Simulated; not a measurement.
# Cl4Hf: molecular dynamics, part 2 of 2

Purpose: to follow the molecule's vibrations and see whether its bonds hold. The start is relaxed first. Runs: 150 steps of 1 fs under a Nosé-Hoover thermostat at 200 K; 150 steps of 2 fs at constant energy, with velocities drawn for 400 K.

RKS PBE/def2-SVP.

## 7. Run 2

150 steps of 2 fs at constant energy, with velocities drawn for 400 K, starting from the last frame of an earlier run, with new velocities.

The input, input.yaml:

```yaml
crystal:
  periodic: [false, false, false]
  atoms:
    - { symbol: Hf, position_ang: [-0.003083, 0.003182, 0.010455] }
    - { symbol: Cl, position_ang: [0.044272, -0.084635, 2.263958] }
    - { symbol: Cl, position_ang: [2.228146, 0.074579, -0.733043] }
    - { symbol: Cl, position_ang: [-1.080535, 1.856525, -0.856857] }
    - { symbol: Cl, position_ang: [-1.171638, -1.862492, -0.722353] }
basis:
  gaussian: { orbitals: def2-SVP }
hamiltonian:
  xc: pbe
md:
  timestep: 2.0
  n_steps: 150
  ensemble: nve
  temperature: 400.0
  initial_velocities: maxwell_boltzmann
  seed: 579855
```

On the command line:

```sh
$ dft run input.yaml --threads 2 --pin off --max-ram 3072MiB --backend cpu --events-out ev --progress --plain --runs-dir out
```

Log (excerpt; [...] marks lines left out):

```text
Warning: RAYON_NUM_THREADS=2 ignored (pool sized by the plan → 2); use --threads N
[...]
Functional definition: PBE
[...]
1094 factors; their error is unknown
[...]
mean field -51370.52786888 eV, -1887.8320789869 hartree, gradient 3.7e-5 eV, S^2 0.000000; 0 other end points of the search recorded, 0 dependent functions left out
[...]
reference -51370.52794321 eV, -1887.8320817185 hartree; 40, 40 occupied and 64, 64 virtual orbitals, 1094 factors
md step     0: t =     0.00 fs  T =   400.0 K  F+E_penalty+E_count = -51370.52786888 eV  E_kin = 0.155112 eV  conserved = -51370.37275688 eV  (25 SCF iters)
[...]
md step    19: t =    38.00 fs  T =   301.2 K  F+E_penalty+E_count = -51370.48951484 eV  E_kin = 0.116794 eV  conserved = -51370.37272073 eV  (29 SCF iters)
[...]
md step    38: t =    76.00 fs  T =   311.4 K  F+E_penalty+E_count = -51370.49359566 eV  E_kin = 0.120766 eV  conserved = -51370.37282922 eV  (29 SCF iters)
[...]
md step    57: t =   114.00 fs  T =   370.3 K  F+E_penalty+E_count = -51370.51638096 eV  E_kin = 0.143589 eV  conserved = -51370.37279241 eV  (30 SCF iters)
[...]
md step    74: t =   148.00 fs  T =   335.5 K  F+E_penalty+E_count = -51370.50274958 eV  E_kin = 0.130114 eV  conserved = -51370.37263568 eV  (31 SCF iters)
md step    75: t =   150.00 fs  T =   356.8 K  F+E_penalty+E_count = -51370.51102479 eV  E_kin = 0.138351 eV  conserved = -51370.37267354 eV  (31 SCF iters)
```

## 8. The log goes on: dynamics from the last frame of an earlier run

The log, continued (excerpt; [...] marks lines left out):

```text
md step    76: t =   152.00 fs  T =   379.3 K  F+E_penalty+E_count = -51370.51980057 eV  E_kin = 0.147082 eV  conserved = -51370.37271854 eV  (30 SCF iters)
[...]
md step    94: t =   188.00 fs  T =   306.5 K  F+E_penalty+E_count = -51370.49151516 eV  E_kin = 0.118869 eV  conserved = -51370.37264620 eV  (29 SCF iters)
[...]
md step   112: t =   224.00 fs  T =   200.8 K  F+E_penalty+E_count = -51370.45043211 eV  E_kin = 0.077866 eV  conserved = -51370.37256612 eV  (31 SCF iters)
[...]
md step   130: t =   260.00 fs  T =   323.2 K  F+E_penalty+E_count = -51370.49812586 eV  E_kin = 0.125345 eV  conserved = -51370.37278118 eV  (29 SCF iters)
[...]
md step   148: t =   296.00 fs  T =   425.2 K  F+E_penalty+E_count = -51370.53779766 eV  E_kin = 0.164871 eV  conserved = -51370.37292685 eV  (30 SCF iters)
[...]
md step   149: t =   298.00 fs  T =   427.4 K  F+E_penalty+E_count = -51370.53867814 eV  E_kin = 0.165753 eV  conserved = -51370.37292551 eV  (30 SCF iters)
[...]
md step   150: t =   300.00 fs  T =   420.9 K  F+E_penalty+E_count = -51370.53613701 eV  E_kin = 0.163232 eV  conserved = -51370.37290511 eV  (45 SCF iters)
Total energy: -51370.53621142 eV, -1887.8323855697 hartree
Atom 0 at    -0.046761     0.007211    -0.023855 Å, force     0.427224     0.159235     1.074324 eV/Å
Atom 1 at     0.108047    -0.100959     2.383281 Å, force    -0.181159     0.126882    -1.037356 eV/Å
Atom 2 at     2.187699     0.048369    -0.716195 Å, force    -0.175162    -0.044684    -0.043960 eV/Å
Atom 3 at    -1.023220     2.009084    -0.812144 Å, force     0.000157    -0.320894     0.109136 eV/Å
Atom 4 at    -1.032369    -1.992801    -0.730490 Å, force    -0.071060     0.079460    -0.102144 eV/Å
Dipole moment:    -0.082303    -0.002568    -0.101633 e Å
```

Run time: 6.3 min. Hardware: 2 threads of Arm Neoverse V1, shared host; peak memory 0.2 GiB.

## 9. The trajectory

One step in 6; energies are changes from step 0:

```
time (fs)  T (K)  potential energy change (meV/atom)  total energy change (meV/atom)
      0.0    400                                 0.0                            0.00
     12.0    372                                 2.2                            0.00
     24.0    322                                 6.0                            0.02
     36.0    305                                 7.4                            0.01
     48.0    270                                10.1                            0.01
     60.0    255                                11.3                            0.02
     72.0    308                                 7.1                           -0.01
     84.0    281                                 9.2                            0.01
     96.0    267                                10.3                            0.02
    108.0    338                                 4.8                            0.00
    120.0    374                                 2.0                           -0.01
    132.0    308                                 7.2                            0.02
    144.0    302                                 7.6                            0.03
    156.0    421                                -1.6                           -0.01
    168.0    422                                -1.7                           -0.01
    180.0    313                                 6.8                            0.03
    192.0    326                                 5.8                            0.02
    204.0    387                                 1.0                           -0.02
    216.0    296                                 8.0                            0.01
    228.0    177                                17.3                            0.05
    240.0    256                                11.2                            0.02
    252.0    364                                 2.8                           -0.03
    264.0    284                                 9.0                            0.01
    276.0    218                                14.1                            0.03
    288.0    342                                 4.5                            0.00
    300.0    421                                -1.7                           -0.03
```

time (fs), T (K) and a bar:
```
      0.0        400 ###########################
     14.0        363 ######################
     26.0        318 #################
     40.0        296 ##############
     52.0        257 ########
     66.0        280 ############
     78.0        307 ###############
     92.0        260 #########
    104.0        310 ################
    118.0        376 ########################
    130.0        320 #################
    144.0        302 ##############
    156.0        421 ##############################
    170.0        403 ############################
    182.0        305 ###############
    196.0        353 #####################
    208.0        377 ########################
    222.0        221 ####
    234.0        192 
    248.0        348 ####################
    260.0        323 #################
    274.0        218 ###
    286.0        312 ################
    300.0        421 ##############################
```

Maxima of the velocity power spectrum (cm⁻¹, relative height; resolution about 220 cm⁻¹): 390 (100).

## 10. Positions and forces

Positions (Å) and forces (eV/Å):

```xyz
5
time_fs=38.0 T=301 dE=0.0384
Hf    0.035   -0.009   -0.003   -0.025    0.298    0.831
Cl   -0.017   -0.052    2.434    0.041    0.064   -1.293
Cl    2.290    0.078   -0.780   -0.655   -0.105    0.168
Cl   -1.183    1.824   -0.864    0.352   -0.275    0.253
Cl   -1.260   -1.805   -0.772    0.288    0.019    0.041
5
time_fs=76.0 T=311 dE=0.0343
Hf    0.062   -0.004    0.024   -1.159   -0.658   -0.989
Cl   -0.064    0.004    2.301    0.043    0.014    1.111
Cl    2.211    0.045   -0.799    0.755   -0.006   -0.243
Cl   -1.192    1.752   -0.800   -0.066    0.533   -0.080
Cl   -1.261   -1.782   -0.818    0.427    0.117    0.201
5
time_fs=112.0 T=362 dE=0.0147
Hf    0.031   -0.022    0.011    1.067    1.002    0.427
Cl   -0.089    0.060    2.385    0.089   -0.112   -0.529
Cl    2.286    0.007   -0.863   -0.892   -0.029    0.372
Cl   -1.193    1.819   -0.749    0.147   -0.005    0.010
Cl   -1.157   -1.777   -0.824   -0.410   -0.857   -0.280
5
time_fs=150.0 T=357 dE=0.0168
Hf    0.036    0.000    0.006   -1.764   -0.718    0.309
Cl   -0.081    0.083    2.376    0.160   -0.102   -0.491
Cl    2.161   -0.038   -0.837    0.862    0.068   -0.249
Cl   -1.145    1.904   -0.697    0.199   -0.158   -0.030
Cl   -1.109   -1.951   -0.870    0.543    0.911    0.461
5
time_fs=188.0 T=307 dE=0.0364
Hf   -0.035   -0.010    0.003    1.593    0.918   -0.420
Cl   -0.021    0.067    2.294    0.003   -0.103    0.855
Cl    2.193   -0.059   -0.839   -0.515    0.083    0.267
Cl   -1.049    1.964   -0.667   -0.289    0.281   -0.242
Cl   -0.941   -1.922   -0.800   -0.791   -1.179   -0.460
5
time_fs=224.0 T=201 dE=0.0774
Hf   -0.040    0.010   -0.021   -0.624   -0.428    0.951
Cl    0.038    0.019    2.406   -0.054   -0.030   -1.249
Cl    2.137   -0.048   -0.783    0.290    0.087   -0.086
Cl   -1.025    2.070   -0.706    0.176   -0.638    0.077
Cl   -0.946   -2.090   -0.806    0.211    1.009    0.307
5
time_fs=262.0 T=304 dE=0.0372
Hf   -0.064    0.011   -0.002    0.679   -0.247   -1.350
Cl    0.083   -0.045    2.244   -0.009    0.007    1.619
Cl    2.153   -0.005   -0.742   -0.019    0.036   -0.001
Cl   -0.975    2.015   -0.740   -0.356    0.328   -0.153
Cl   -0.934   -2.022   -0.745   -0.295   -0.123   -0.116
5
time_fs=300.0 T=421 dE=-0.0083
Hf   -0.047    0.007   -0.024    0.427    0.159    1.074
Cl    0.108   -0.101    2.383   -0.181    0.127   -1.037
Cl    2.188    0.048   -0.716   -0.175   -0.045   -0.044
Cl   -1.023    2.009   -0.812    0.000   -0.321    0.109
Cl   -1.032   -1.993   -0.731   -0.071    0.080   -0.102
```

Reading of run 2. The temperature starts at 400 K and averages 322 K in the second half, where it ranges from 175 to 451 K. The total energy strays from its start by at most 0.05 meV/atom, 0.2 % of the mean kinetic energy, which is good for a step of 2 fs. The bonding pattern survives the run.

## 11. Outcome

What follows sums up all 2 parts.

```
                                     quantity                                    value
                      relaxation of the start                  3 moves, 0.910 eV lower
                                run 1: length                        150 steps of 1 fs
      run 1: temperature, first and last step                            200 and 502 K
              run 1: temperature, second half             mean 148 K, from 13 to 502 K
         run 1: potential energy, second half  +17 meV/atom from this run's first step
run 1: largest change of the conserved energy                            0.02 meV/atom
                run 1: bonds formed or broken                                        0
                                run 2: length                        150 steps of 2 fs
      run 2: temperature, first and last step                            400 and 421 K
              run 2: temperature, second half            mean 322 K, from 175 to 451 K
         run 2: potential energy, second half   +6 meV/atom from this run's first step
    run 2: largest change of the total energy                            0.05 meV/atom
                run 2: bonds formed or broken                                        0
```

**Reading.** Mean temperatures of the second halves: 148 K, 322 K. No bond formed or broke in any run. Averages from a run of 300 fs with 5 atoms are rough.
